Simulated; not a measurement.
# Mo3W2: properties of a relaxed candidate, part 4 of 4

The task, for Mo3W2: see whether it has a gap, which orbitals make up the states near it and how charge is shared, tighten the relaxation, compute its phonons and get its elastic tensor.

DFT PBE, scalar-relativistic, plane waves, PAW. The steps go on from the part before.

### Step 7. Elastic constants, atoms relaxed

input.yaml reads:

```yaml
crystal:
  lattice:
    - [0.0, 2.243515861, 11.2071136955]
    - [1.5853092843, 0.0, 11.2071136955]
    - [1.5853092843, 2.243515861, 0.0]
  atoms:
    - { symbol: Mo, position: [0.9004680166, 0.9004680166, 0.0995319834] }
    - { symbol: Mo, position: [0.5, 0.5, 0.5] }
    - { symbol: Mo, position: [0.0995319834, 0.0995319834, 0.9004680166] }
    - { symbol: W, position: [0.6996782131, 0.6996782131, 0.3003217869] }
    - { symbol: W, position: [0.3003217869, 0.3003217869, 0.6996782131] }
basis:
  ecutwfc: 420
kpoints:
  mp_grid: { grid: [14, 14, 14] }
hamiltonian:
  xc: pbe
scf:
  occupations: { method: fermi_dirac, width: 0.15 }
output:
  forces: true
  stress: true
  eigenvalues: true
elastic:
  mode: relaxed_ion
  amplitude: 0.005
  stencil: two_point
```

The run is started by

```sh
$ dft run input.yaml --threads 4 --pin off --max-ram 8192MiB --backend cpu --events-out ev --progress --plain --runs-dir out
```

Standard output:

```text
Warning: RAYON_NUM_THREADS=4 ignored (pool sized by the plan → 4); use --threads N
band count auto-derived: 46 (N_el = 70.0; filled up to band 35; 42 by the electrons, moments and atoms)
Engine: dft, x86_64-unknown-linux-gnu
Pseudopotentials: kind: paw
Pseudopotential: Mo, paw, valence charge 14, recommended cutoff 420 eV (normal), Mo.paw
Pseudopotential: W, paw, valence charge 14, recommended cutoff 420 eV (normal), W.paw
Functional definition: PBE
  parameter kappa = 0.804
  parameter beta = 0.06672455060314922
  exchange = pbe_x(kappa = kappa, mu = beta*pi^2/3)
  correlation = pbe_c(beta = beta)
Crystal: 5 atoms, lattice volume = 79.720 Å³
Basis set: ecut = 420 eV, 1591 PW (Γ), exchange–correlation on 160×160×40 points (8 copies of the dense FFT grid, shifted against one another)
Bands: 46, of which v1, the nominal top of the filled ones, is band 35 counted from 1 (34 counted from 0)
Symmetry: 8 space group operations
Space group: Fmmm (ITA 69), of the structure as read, at distance tolerance 4.3e-5 Å
k-points: 428 of 2744
Non-local potential: Mo, projectors of the file, l = 0: 3, l = 1: 2, l = 2: 2, l = 3: 1
Non-local potential: W, projectors of the file, l = 0: 3, l = 1: 2, l = 2: 2, l = 3: 1
PAW form: soft (Blöchl's): semilocal exchange-correlation on the pseudo side does not see the compensation charge
PAW one-centre angular grid: Mo, 590 points (default); XC on 64 Gauss nodes
PAW one-centre angular grid: W, 590 points (default); XC on 64 Gauss nodes
Initial density: superposition of atomic densities (neutral atoms: chi_scale 0, normalization atom), corrected by the library's trained network
Initial wavefunctions: pseudopotential atomic-orbital guess
Functional: x = pbe(κ = 0.804, μ = 0.2195149727645171), c = pbe(β = 0.06672455060314922)
SCF iter   1: F=—  HF=-35637.806210 eV  |F-HF|=—  |Δ(HF+E_count)|=         —  Δρ=2.75e-3  dr2=8.69e-3  ethr=1.77e-3  ⟨swp⟩=5.0  Hψ=74261  notcnv=0
preconditioner: auto → Kerker (q_TF=auto, 2.670 Å⁻¹)  [metal: Δε(μ)=0.002 eV  Ē_g=5.192 eV  σ=0.150 eV  W_gap=0.00  n_scr=24 (ndim 8)  ℏωp=22.8 eV  f_vac=0.000  D(μ)=3.03/eV (n_scr^D=24)]
SCF iter   2: F=—  HF=-35637.805752 eV  |F-HF|=—  |Δ(HF+E_count)|=   4.58e-4  Δρ=1.62e-3  dr2=3.56e-3  ethr=1.24e-5  ⟨swp⟩=1.3  Hψ=23319  notcnv=0
SCF iter   3: F=—  HF=-35637.805529 eV  |F-HF|=—  |Δ(HF+E_count)|=   2.23e-4  Δρ=1.89e-4  dr2=1.58e-4  ethr=5.09e-6  ⟨swp⟩=2.0  Hψ=23666  notcnv=0
SCF iter   4: F=—  HF=-35637.805519 eV  |F-HF|=—  |Δ(HF+E_count)|=   9.29e-6  Δρ=4.12e-5  dr2=8.72e-6  ethr=2.26e-7  ⟨swp⟩=1.1  Hψ=19741  notcnv=0
SCF iter   5: F=—  HF=-35637.805515 eV  |F-HF|=—  |Δ(HF+E_count)|=   4.92e-6  Δρ=1.22e-5  dr2=4.82e-7  ethr=1.25e-8  ⟨swp⟩=1.5  Hψ=21177  notcnv=0
SCF iter   6: F=—  HF=-35637.805480 eV  |F-HF|=—  |Δ(HF+E_count)|=   3.48e-5  Δρ=2.84e-6  dr2=9.98e-9  ethr=6.88e-10  ⟨swp⟩=1.6  Hψ=21433  notcnv=0
SCF iter   7: F=—  HF=-35637.805480 eV  |F-HF|=—  |Δ(HF+E_count)|=  5.97e-10  Δρ=6.11e-7  dr2=3.80e-10  ethr=1.43e-11  ⟨swp⟩=2.2  Hψ=29313  notcnv=0
SCF iter   8: F=—  HF=-35637.805480 eV  |F-HF|=—  |Δ(HF+E_count)|=  5.82e-11  Δρ=7.51e-8  dr2=6.51e-12  ethr=5.42e-13 (applied; sched 1.00e-12)  ⟨swp⟩=2.3  Hψ=32257  notcnv=0
SCF iter   9: F=—  HF=-35637.805480 eV  |F-HF|=—  |Δ(HF+E_count)|=  2.91e-11  Δρ=1.95e-8  dr2=3.83e-13  ethr=9.29e-15 (applied; sched 1.00e-12)  ⟨swp⟩=2.4  Hψ=31994  notcnv=0
SCF iter  10: F=-35637.805480 eV  HF=-35637.805480 eV  |F-HF|=1.46e-11  |Δ(HF+E_count)|=  1.46e-11  Δρ=3.15e-9  dr2=2.71e-14  ethr=1.00e-12  ⟨swp⟩=4.1  Hψ=58775  notcnv=0
SCF 1 converged in 10 iterations: F = -35637.805480 eV  dr2 = 2.71e-14
relax step   1: F+E_penalty+E_count = -35637.80547980 eV  Δ(F+E_penalty+E_count) = +0.000e0 eV  max|allowed force component| = 3.367e-4 eV/Å  Δτ_max = 0.0000 Å  (10 SCF iters, accepted)
Initial density: handed on by an earlier stage of this run
Initial wavefunctions: pseudopotential atomic-orbital guess (no wavefunctions were taken with the density)
iter 1 solved again at ethr=2.81e-7 eV; its pass at ethr=3.10e-3 eV (dr2=1.97e-4 eV) is discarded
SCF iter   1: F=—  HF=-35637.805546 eV  |F-HF|=—  |Δ(HF+E_count)|=         —  Δρ=2.23e-4  dr2=2.04e-4  ethr=2.81e-7  ⟨swp⟩=2.9  Hψ=113376  notcnv=0
preconditioner: auto → Kerker (q_TF=auto, 2.670 Å⁻¹)  [metal: Δε(μ)=0.004 eV  Ē_g=5.190 eV  σ=0.150 eV  W_gap=0.01  n_scr=24 (ndim 8)  ℏωp=22.8 eV  f_vac=0.000  D(μ)=3.04/eV (n_scr^D=24)]
SCF iter   2: F=—  HF=-35637.805531 eV  |F-HF|=—  |Δ(HF+E_count)|=   1.42e-5  Δρ=1.21e-4  dr2=7.25e-5  ethr=2.81e-7  ⟨swp⟩=1.0  Hψ=19689  notcnv=0
SCF iter   3: F=—  HF=-35637.805510 eV  |F-HF|=—  |Δ(HF+E_count)|=   2.12e-5  Δρ=1.84e-5  dr2=9.22e-7  ethr=1.04e-7  ⟨swp⟩=2.1  Hψ=25394  notcnv=0
SCF iter   4: F=—  HF=-35637.805480 eV  |F-HF|=—  |Δ(HF+E_count)|=   3.04e-5  Δρ=3.71e-6  dr2=1.28e-8  ethr=1.32e-9  ⟨swp⟩=2.0  Hψ=26235  notcnv=0
SCF iter   5: F=—  HF=-35637.805480 eV  |F-HF|=—  |Δ(HF+E_count)|=   2.17e-9  Δρ=6.80e-7  dr2=7.32e-10  ethr=1.83e-11  ⟨swp⟩=2.5  Hψ=31025  notcnv=0
SCF iter   6: F=—  HF=-35637.805480 eV  |F-HF|=—  |Δ(HF+E_count)|=  6.55e-11  Δρ=1.13e-7  dr2=2.10e-11  ethr=1.05e-12  ⟨swp⟩=1.7  Hψ=26512  notcnv=0
SCF iter   7: F=—  HF=-35637.805480 eV  |F-HF|=—  |Δ(HF+E_count)|=    0.00e0  Δρ=2.13e-8  dr2=1.98e-12  ethr=3.00e-14 (applied; sched 1.00e-12)  ⟨swp⟩=2.2  Hψ=26128  notcnv=0
SCF iter   8: F=—  HF=-35637.805480 eV  |F-HF|=—  |Δ(HF+E_count)|=  7.28e-12  Δρ=5.47e-9  dr2=1.40e-13  ethr=2.83e-15 (applied; sched 1.00e-12)  ⟨swp⟩=1.0  Hψ=19706  notcnv=0
SCF iter   9: F=-35637.805480 eV  HF=-35637.805480 eV  |F-HF|=0.00e0  |Δ(HF+E_count)|=  1.46e-11  Δρ=1.09e-9  dr2=2.36e-15  ethr=1.00e-12  ⟨swp⟩=3.4  Hψ=50083  notcnv=0
SCF 2 converged in 9 iterations: F = -35637.805480 eV  dr2 = 2.36e-15
relax step   2: F+E_penalty+E_count = -35637.80547978 eV  Δ(F+E_penalty+E_count) = +1.468e-8 eV  max|allowed force component| = 6.440e-4 eV/Å  Δτ_max = 0.0000 Å  (9 SCF iters, rejected (line search))
Initial wavefunctions: those handed on with the density
iter 1 solved again at ethr=4.70e-11 eV; its pass at ethr=3.10e-3 eV (dr2=3.29e-8 eV) is discarded
SCF iter   1: F=—  HF=-35637.805486 eV  |F-HF|=—  |Δ(HF+E_count)|=         —  Δρ=4.15e-6  dr2=4.54e-8  ethr=4.70e-11  ⟨swp⟩=2.1  Hψ=75266  notcnv=0
preconditioner: auto → Kerker (q_TF=auto, 2.670 Å⁻¹)  [metal: Δε(μ)=0.002 eV  Ē_g=5.190 eV  σ=0.150 eV  W_gap=0.00  n_scr=24 (ndim 8)  ℏωp=22.8 eV  f_vac=0.000  D(μ)=3.04/eV (n_scr^D=24)]
SCF iter   2: F=—  HF=-35637.805480 eV  |F-HF|=—  |Δ(HF+E_count)|=   6.50e-6  Δρ=2.36e-6  dr2=1.69e-8  ethr=4.70e-11  ⟨swp⟩=1.2  Hψ=20217  notcnv=0
SCF iter   3: F=—  HF=-35637.805480 eV  |F-HF|=—  |Δ(HF+E_count)|=   1.86e-9  Δρ=3.59e-7  dr2=3.13e-10  ethr=2.42e-11  ⟨swp⟩=1.4  Hψ=19991  notcnv=0
SCF iter   4: F=—  HF=-35637.805480 eV  |F-HF|=—  |Δ(HF+E_count)|=  8.00e-11  Δρ=1.11e-7  dr2=1.31e-11  ethr=4.47e-13 (applied; sched 1.00e-12)  ⟨swp⟩=2.0  Hψ=25812  notcnv=0
SCF iter   5: F=—  HF=-35637.805480 eV  |F-HF|=—  |Δ(HF+E_count)|=  7.28e-12  Δρ=2.70e-8  dr2=5.67e-13  ethr=1.87e-14 (applied; sched 1.00e-12)  ⟨swp⟩=2.0  Hψ=26354  notcnv=0
iter 6 did not close the SCF: its close was put off for the readings that it lacked (scf_convergence_deferred on its scf_iter line)
SCF iter   6: F=-35637.805480 eV  HF=-35637.805480 eV  |F-HF|=7.28e-12  |Δ(HF+E_count)|=  7.28e-12  Δρ=5.55e-9  dr2=1.79e-14  ethr=8.10e-16 (applied; sched 1.00e-12)  ⟨swp⟩=2.1  Hψ=28187  notcnv=0
iter 7 did not close the SCF: its close was put off for the readings that it lacked (scf_convergence_deferred on its scf_iter line)
SCF iter   7: F=-35637.805480 eV  HF=-35637.805480 eV  |F-HF|=0.00e0  |Δ(HF+E_count)|=  1.46e-11  Δρ=9.70e-10  dr2=1.23e-15  ethr=1.43e-16 (applied; sched 1.00e-12)  ⟨swp⟩=1.0  Hψ=19688  notcnv=0
iter 8 did not close the SCF: its close was put off for the readings that it lacked (scf_convergence_deferred on its scf_iter line)
SCF iter   8: F=-35637.805480 eV  HF=-35637.805480 eV  |F-HF|=0.00e0  |Δ(HF+E_count)|=    0.00e0  Δρ=2.08e-10  dr2=3.81e-17  ethr=1.43e-16 (applied; sched 1.00e-12)  ⟨swp⟩=1.0  Hψ=19686  notcnv=0
iter 9 did not close the SCF: its close was put off for the readings that it lacked (scf_convergence_deferred on its scf_iter line)
SCF iter   9: F=-35637.805480 eV  HF=-35637.805480 eV  |F-HF|=7.28e-12  |Δ(HF+E_count)|=  7.28e-12  Δρ=6.31e-11  dr2=6.28e-18  ethr=1.43e-16 (applied; sched 1.00e-12)  ⟨swp⟩=1.0  Hψ=19686  notcnv=0
SCF iter  10: F=-35637.805480 eV  HF=-35637.805480 eV  |F-HF|=7.28e-12  |Δ(HF+E_count)|=  7.28e-12  Δρ=1.27e-11  dr2=3.59e-19  ethr=1.00e-12  ⟨swp⟩=1.0  Hψ=41086  notcnv=0
SCF 3 converged in 10 iterations: F = -35637.805480 eV  dr2 = 3.59e-19
relax step   3: F+E_penalty+E_count = -35637.80547980 eV  Δ(F+E_penalty+E_count) = -6.803e-9 eV  max|allowed force component| = 1.118e-5 eV/Å  Δτ_max = 0.0000 Å  (10 SCF iters, accepted)
[... from here on, the SCF cycles and remarks between the steps are left out ...]
relax step   1: F+E_penalty+E_count = -35637.80248559 eV  Δ(F+E_penalty+E_count) = +0.000e0 eV  max|allowed force component| = 4.911e-3 eV/Å  Δτ_max = 0.0000 Å  (10 SCF iters, accepted)
relax step   2: F+E_penalty+E_count = -35637.80248834 eV  Δ(F+E_penalty+E_count) = -2.742e-6 eV  max|allowed force component| = 2.511e-3 eV/Å  Δτ_max = 0.0007 Å  (8 SCF iters, accepted)
relax step   3: F+E_penalty+E_count = -35637.80248925 eV  Δ(F+E_penalty+E_count) = -9.124e-7 eV  max|allowed force component| = 2.059e-6 eV/Å  Δτ_max = 0.0002 Å  (7 SCF iters, accepted)
relax step   1: F+E_penalty+E_count = -35637.80257411 eV  Δ(F+E_penalty+E_count) = +0.000e0 eV  max|allowed force component| = 4.832e-3 eV/Å  Δτ_max = 0.0000 Å  (10 SCF iters, accepted)
relax step   2: F+E_penalty+E_count = -35637.80257774 eV  Δ(F+E_penalty+E_count) = -3.630e-6 eV  max|allowed force component| = 1.015e-4 eV/Å  Δτ_max = 0.0005 Å  (7 SCF iters, accepted)
relax step   3: F+E_penalty+E_count = -35637.80257774 eV  Δ(F+E_penalty+E_count) = -1.528e-9 eV  max|allowed force component| = 5.696e-8 eV/Å  Δτ_max = 0.0000 Å  (10 SCF iters, accepted)
relax step   1: F+E_penalty+E_count = -35637.80271312 eV  Δ(F+E_penalty+E_count) = +0.000e0 eV  max|allowed force component| = 1.474e-3 eV/Å  Δτ_max = 0.0000 Å  (10 SCF iters, accepted)
relax step   2: F+E_penalty+E_count = -35637.80271329 eV  Δ(F+E_penalty+E_count) = -1.708e-7 eV  max|allowed force component| = 6.396e-4 eV/Å  Δτ_max = 0.0002 Å  (7 SCF iters, accepted)
relax step   3: F+E_penalty+E_count = -35637.80271335 eV  Δ(F+E_penalty+E_count) = -5.787e-8 eV  max|allowed force component| = 1.416e-6 eV/Å  Δτ_max = 0.0001 Å  (7 SCF iters, accepted)
relax step   1: F+E_penalty+E_count = -35637.80273912 eV  Δ(F+E_penalty+E_count) = +0.000e0 eV  max|allowed force component| = 1.548e-3 eV/Å  Δτ_max = 0.0000 Å  (10 SCF iters, accepted)
relax step   2: F+E_penalty+E_count = -35637.80273820 eV  Δ(F+E_penalty+E_count) = +9.208e-7 eV  max|allowed force component| = 3.654e-3 eV/Å  Δτ_max = 0.0003 Å  (7 SCF iters, rejected (line search))
relax step   3: F+E_penalty+E_count = -35637.80273937 eV  Δ(F+E_penalty+E_count) = -2.537e-7 eV  max|allowed force component| = 4.254e-5 eV/Å  Δτ_max = 0.0001 Å  (7 SCF iters, accepted)
relax step   1: F+E_penalty+E_count = -35637.80269500 eV  Δ(F+E_penalty+E_count) = +0.000e0 eV  max|allowed force component| = 9.587e-3 eV/Å  Δτ_max = 0.0000 Å  (10 SCF iters, accepted)
relax step   2: F+E_penalty+E_count = -35637.80264604 eV  Δ(F+E_penalty+E_count) = +4.896e-5 eV  max|allowed force component| = 2.304e-2 eV/Å  Δτ_max = 0.0028 Å  (9 SCF iters, rejected (line search))
relax step   3: F+E_penalty+E_count = -35637.80271024 eV  Δ(F+E_penalty+E_count) = -1.524e-5 eV  max|allowed force component| = 4.016e-4 eV/Å  Δτ_max = 0.0010 Å  (8 SCF iters, accepted)
relax step   4: F+E_penalty+E_count = -35637.80271025 eV  Δ(F+E_penalty+E_count) = -9.888e-9 eV  max|allowed force component| = 1.401e-4 eV/Å  Δτ_max = 0.0000 Å  (11 SCF iters, accepted)
relax step   5: F+E_penalty+E_count = -35637.80271025 eV  Δ(F+E_penalty+E_count) = -1.091e-9 eV  max|allowed force component| = 3.262e-8 eV/Å  Δτ_max = 0.0000 Å  (9 SCF iters, accepted)
relax step   1: F+E_penalty+E_count = -35637.80275567 eV  Δ(F+E_penalty+E_count) = +0.000e0 eV  max|allowed force component| = 9.180e-3 eV/Å  Δτ_max = 0.0000 Å  (10 SCF iters, accepted)
relax step   2: F+E_penalty+E_count = -35637.80270293 eV  Δ(F+E_penalty+E_count) = +5.274e-5 eV  max|allowed force component| = 2.326e-2 eV/Å  Δτ_max = 0.0029 Å  (9 SCF iters, rejected (line search))
relax step   3: F+E_penalty+E_count = -35637.80277065 eV  Δ(F+E_penalty+E_count) = -1.498e-5 eV  max|allowed force component| = 5.472e-4 eV/Å  Δτ_max = 0.0010 Å  (9 SCF iters, accepted)
relax step   4: F+E_penalty+E_count = -35637.80277067 eV  Δ(F+E_penalty+E_count) = -1.743e-8 eV  max|allowed force component| = 1.831e-4 eV/Å  Δτ_max = 0.0000 Å  (11 SCF iters, accepted)
relax step   5: F+E_penalty+E_count = -35637.80277067 eV  Δ(F+E_penalty+E_count) = -1.957e-9 eV  max|allowed force component| = 1.249e-8 eV/Å  Δτ_max = 0.0000 Å  (10 SCF iters, accepted)
relax step   1: F+E_penalty+E_count = -35637.80455352 eV  Δ(F+E_penalty+E_count) = +0.000e0 eV  max|allowed force component| = 4.972e-4 eV/Å  Δτ_max = 0.0000 Å  (9 SCF iters, accepted)
relax step   2: F+E_penalty+E_count = -35637.80455247 eV  Δ(F+E_penalty+E_count) = +1.046e-6 eV  max|allowed force component| = 2.212e-3 eV/Å  Δτ_max = 0.0006 Å  (7 SCF iters, rejected (line search))
relax step   3: F+E_penalty+E_count = -35637.80455358 eV  Δ(F+E_penalty+E_count) = -5.717e-8 eV  max|allowed force component| = 8.981e-6 eV/Å  Δτ_max = 0.0001 Å  (7 SCF iters, accepted)
relax step   1: F+E_penalty+E_count = -35637.80455352 eV  Δ(F+E_penalty+E_count) = +0.000e0 eV  max|allowed force component| = 4.972e-4 eV/Å  Δτ_max = 0.0000 Å  (9 SCF iters, accepted)
relax step   2: F+E_penalty+E_count = -35637.80455247 eV  Δ(F+E_penalty+E_count) = +1.046e-6 eV  max|allowed force component| = 2.212e-3 eV/Å  Δτ_max = 0.0006 Å  (7 SCF iters, rejected (line search))
relax step   3: F+E_penalty+E_count = -35637.80455358 eV  Δ(F+E_penalty+E_count) = -5.715e-8 eV  max|allowed force component| = 8.981e-6 eV/Å  Δτ_max = 0.0001 Å  (7 SCF iters, accepted)
relax step   1: F+E_penalty+E_count = -35637.80474990 eV  Δ(F+E_penalty+E_count) = +0.000e0 eV  max|allowed force component| = 4.299e-3 eV/Å  Δτ_max = 0.0000 Å  (9 SCF iters, accepted)
relax step   2: F+E_penalty+E_count = -35637.80475319 eV  Δ(F+E_penalty+E_count) = -3.295e-6 eV  max|allowed force component| = 4.253e-3 eV/Å  Δτ_max = 0.0022 Å  (7 SCF iters, accepted)
relax step   3: F+E_penalty+E_count = -35637.80475820 eV  Δ(F+E_penalty+E_count) = -5.007e-6 eV  max|allowed force component| = 4.216e-4 eV/Å  Δτ_max = 0.0008 Å  (7 SCF iters, accepted)
relax step   4: F+E_penalty+E_count = -35637.80475822 eV  Δ(F+E_penalty+E_count) = -2.339e-8 eV  max|allowed force component| = 1.221e-4 eV/Å  Δτ_max = 0.0001 Å  (10 SCF iters, accepted)
relax step   5: F+E_penalty+E_count = -35637.80475823 eV  Δ(F+E_penalty+E_count) = -3.274e-9 eV  max|allowed force component| = 6.457e-6 eV/Å  Δτ_max = 0.0000 Å  (10 SCF iters, accepted)
iter 1 solved again at ethr=1.00e-12 eV; its pass at ethr=3.10e-3 eV (dr2=1.25e-11 eV) is discarded
SCF iter   1: F=—  HF=-35637.804765 eV  |F-HF|=—  |Δ(HF+E_count)|=         —  Δρ=2.94e-7  dr2=1.33e-11  ethr=1.00e-12  ⟨swp⟩=2.7  Hψ=137586  notcnv=0
SCF iter   2: F=—  HF=-35637.804758 eV  |F-HF|=—  |Δ(HF+E_count)|=   6.47e-6  Δρ=1.30e-7  dr2=2.42e-12  ethr=1.90e-14 (applied; sched 1.00e-12)  ⟨swp⟩=3.0  Hψ=85438  notcnv=0
SCF iter   3: F=—  HF=-35637.804758 eV  |F-HF|=—  |Δ(HF+E_count)|=  1.46e-11  Δρ=8.94e-8  dr2=1.18e-12  ethr=3.46e-15 (applied; sched 1.00e-12)  ⟨swp⟩=1.0  Hψ=34224  notcnv=0
SCF iter   4: F=—  HF=-35637.804758 eV  |F-HF|=—  |Δ(HF+E_count)|=  7.28e-12  Δρ=4.84e-8  dr2=3.62e-13  ethr=1.68e-15 (applied; sched 1.00e-12)  ⟨swp⟩=1.0  Hψ=34224  notcnv=0
SCF iter   5: F=—  HF=-35637.804758 eV  |F-HF|=—  |Δ(HF+E_count)|=  7.28e-12  Δρ=4.13e-8  dr2=2.66e-13  ethr=5.18e-16 (applied; sched 1.00e-12)  ⟨swp⟩=1.0  Hψ=34224  notcnv=0
SCF iter   6: F=—  HF=-35637.804758 eV  |F-HF|=—  |Δ(HF+E_count)|=  1.46e-11  Δρ=4.43e-8  dr2=3.07e-13  ethr=3.80e-16 (applied; sched 1.00e-12)  ⟨swp⟩=1.0  Hψ=34224  notcnv=0
iter 7 did not close the SCF: its close was put off for the readings that it lacked (scf_convergence_deferred on its scf_iter line)
SCF iter   7: F=-35637.804758 eV  HF=-35637.804758 eV  |F-HF|=0.00e0  |Δ(HF+E_count)|=    0.00e0  Δρ=2.53e-8  dr2=9.82e-14  ethr=4.39e-16 (applied; sched 1.00e-12)  ⟨swp⟩=1.0  Hψ=34224  notcnv=0
iter 8 did not close the SCF: its close was put off for the readings that it lacked (scf_convergence_deferred on its scf_iter line)
SCF iter   8: F=-35637.804758 eV  HF=-35637.804758 eV  |F-HF|=1.46e-11  |Δ(HF+E_count)|=    0.00e0  Δρ=1.91e-8  dr2=5.59e-14  ethr=1.43e-16 (applied; sched 1.00e-12)  ⟨swp⟩=1.0  Hψ=34224  notcnv=0
iter 9 did not close the SCF: its close was put off for the readings that it lacked (scf_convergence_deferred on its scf_iter line)
SCF iter   9: F=-35637.804758 eV  HF=-35637.804758 eV  |F-HF|=7.28e-12  |Δ(HF+E_count)|=  7.28e-12  Δρ=1.29e-8  dr2=2.49e-14  ethr=1.43e-16 (applied; sched 1.00e-12)  ⟨swp⟩=1.0  Hψ=34224  notcnv=0
iter 10 did not close the SCF: its close was put off for the readings that it lacked (scf_convergence_deferred on its scf_iter line)
SCF iter  10: F=-35637.804758 eV  HF=-35637.804758 eV  |F-HF|=0.00e0  |Δ(HF+E_count)|=  7.28e-12  Δρ=4.33e-10  dr2=2.16e-16  ethr=1.43e-16 (applied; sched 1.00e-12)  ⟨swp⟩=1.0  Hψ=34224  notcnv=0
SCF iter  11: F=-35637.804758 eV  HF=-35637.804758 eV  |F-HF|=1.46e-11  |Δ(HF+E_count)|=  1.46e-11  Δρ=2.70e-10  dr2=8.41e-17  ethr=1.00e-12  ⟨swp⟩=1.0  Hψ=71424  notcnv=0
SCF 46 converged in 11 iterations: F = -35637.804758 eV  dr2 = 8.41e-17
iter 1 solved again at ethr=3.44e-5 eV; its pass at ethr=3.10e-3 eV (dr2=2.41e-2 eV) is discarded
SCF iter   1: F=—  HF=-35637.815286 eV  |F-HF|=—  |Δ(HF+E_count)|=         —  Δρ=6.36e-3  dr2=2.41e-2  ethr=3.44e-5  ⟨swp⟩=1.4  Hψ=163570  notcnv=0
SCF iter   2: F=—  HF=-35637.807757 eV  |F-HF|=—  |Δ(HF+E_count)|=   7.53e-3  Δρ=3.25e-3  dr2=7.05e-3  ethr=3.44e-5  ⟨swp⟩=1.0  Hψ=34229  notcnv=0
SCF iter   3: F=—  HF=-35637.804795 eV  |F-HF|=—  |Δ(HF+E_count)|=   2.96e-3  Δρ=3.16e-4  dr2=5.14e-5  ethr=1.01e-5  ⟨swp⟩=2.9  Hψ=64888  notcnv=0
SCF iter   4: F=—  HF=-35637.804781 eV  |F-HF|=—  |Δ(HF+E_count)|=   1.37e-5  Δρ=4.71e-5  dr2=9.17e-7  ethr=7.35e-8  ⟨swp⟩=2.2  Hψ=42974  notcnv=0
SCF iter   5: F=—  HF=-35637.804750 eV  |F-HF|=—  |Δ(HF+E_count)|=   3.14e-5  Δρ=5.66e-6  dr2=9.83e-9  ethr=1.31e-9  ⟨swp⟩=1.7  Hψ=42143  notcnv=0
SCF iter   6: F=—  HF=-35637.804750 eV  |F-HF|=—  |Δ(HF+E_count)|=   7.06e-9  Δρ=6.97e-7  dr2=1.50e-10  ethr=1.40e-11  ⟨swp⟩=2.1  Hψ=52740  notcnv=0
SCF iter   7: F=—  HF=-35637.804750 eV  |F-HF|=—  |Δ(HF+E_count)|=  5.82e-11  Δρ=7.44e-8  dr2=3.97e-12  ethr=2.15e-13 (applied; sched 1.00e-12)  ⟨swp⟩=2.0  Hψ=47515  notcnv=0
SCF iter   8: F=—  HF=-35637.804750 eV  |F-HF|=—  |Δ(HF+E_count)|=    0.00e0  Δρ=1.58e-8  dr2=1.91e-13  ethr=5.68e-15 (applied; sched 1.00e-12)  ⟨swp⟩=2.5  Hψ=58459  notcnv=0
SCF iter   9: F=-35637.804750 eV  HF=-35637.804750 eV  |F-HF|=7.28e-12  |Δ(HF+E_count)|=    0.00e0  Δρ=1.81e-9  dr2=1.74e-14  ethr=1.00e-12  ⟨swp⟩=4.0  Hψ=96907  notcnv=0
SCF 47 converged in 9 iterations: F = -35637.804750 eV  dr2 = 1.74e-14
relax step   1: F+E_penalty+E_count = -35637.80474990 eV  Δ(F+E_penalty+E_count) = +0.000e0 eV  max|allowed force component| = 4.299e-3 eV/Å  Δτ_max = 0.0000 Å  (9 SCF iters, accepted)
iter 1 solved again at ethr=5.20e-8 eV; its pass at ethr=3.10e-3 eV (dr2=3.64e-5 eV) is discarded
SCF iter   1: F=—  HF=-35637.804799 eV  |F-HF|=—  |Δ(HF+E_count)|=         —  Δρ=3.23e-4  dr2=3.92e-5  ethr=5.20e-8  ⟨swp⟩=2.0  Hψ=114672  notcnv=0
SCF iter   2: F=—  HF=-35637.804785 eV  |F-HF|=—  |Δ(HF+E_count)|=   1.44e-5  Δρ=1.95e-4  dr2=1.52e-5  ethr=5.20e-8  ⟨swp⟩=1.0  Hψ=34222  notcnv=0
SCF iter   3: F=—  HF=-35637.804787 eV  |F-HF|=—  |Δ(HF+E_count)|=   1.59e-6  Δρ=1.58e-5  dr2=5.45e-8  ethr=2.17e-8  ⟨swp⟩=2.7  Hψ=52982  notcnv=0
SCF iter   4: F=—  HF=-35637.804753 eV  |F-HF|=—  |Δ(HF+E_count)|=   3.33e-5  Δρ=1.80e-6  dr2=1.37e-9  ethr=7.79e-11  ⟨swp⟩=2.0  Hψ=61114  notcnv=0
SCF iter   5: F=—  HF=-35637.804753 eV  |F-HF|=—  |Δ(HF+E_count)|=  2.47e-10  Δρ=3.02e-7  dr2=3.18e-11  ethr=1.96e-12  ⟨swp⟩=2.1  Hψ=51705  notcnv=0
SCF iter   6: F=—  HF=-35637.804753 eV  |F-HF|=—  |Δ(HF+E_count)|=  2.18e-11  Δρ=5.65e-8  dr2=1.21e-12  ethr=4.54e-14 (applied; sched 1.00e-12)  ⟨swp⟩=2.6  Hψ=58840  notcnv=0
```

Wall time 39 min (4 threads of Intel Xeon at 2.50GHz (Skylake/Cascade Lake), shared host).

Time ran out before the run ended; nothing from it is used below.

### Step 8. Results

The summary covers parts 1 to 4.

| quantity | value |
| --- | --- |
| gap | none (metal) |
| states at the Fermi level | 2.63 per eV per cell |
| Bader charges | Mo -0.00 to +0.04, W -0.04 e |

**Reading.** Bands cross the Fermi level: a metal at this level of theory. Of the projected weight within 0.25 eV of the Fermi level, the largest part is Mo 4d (62 %) and W 5d (32 %). Bader charges reach 0.0 e, so charge transfer in this metal is small. These runs have no spin-orbit coupling; with W it would split and shift bands.
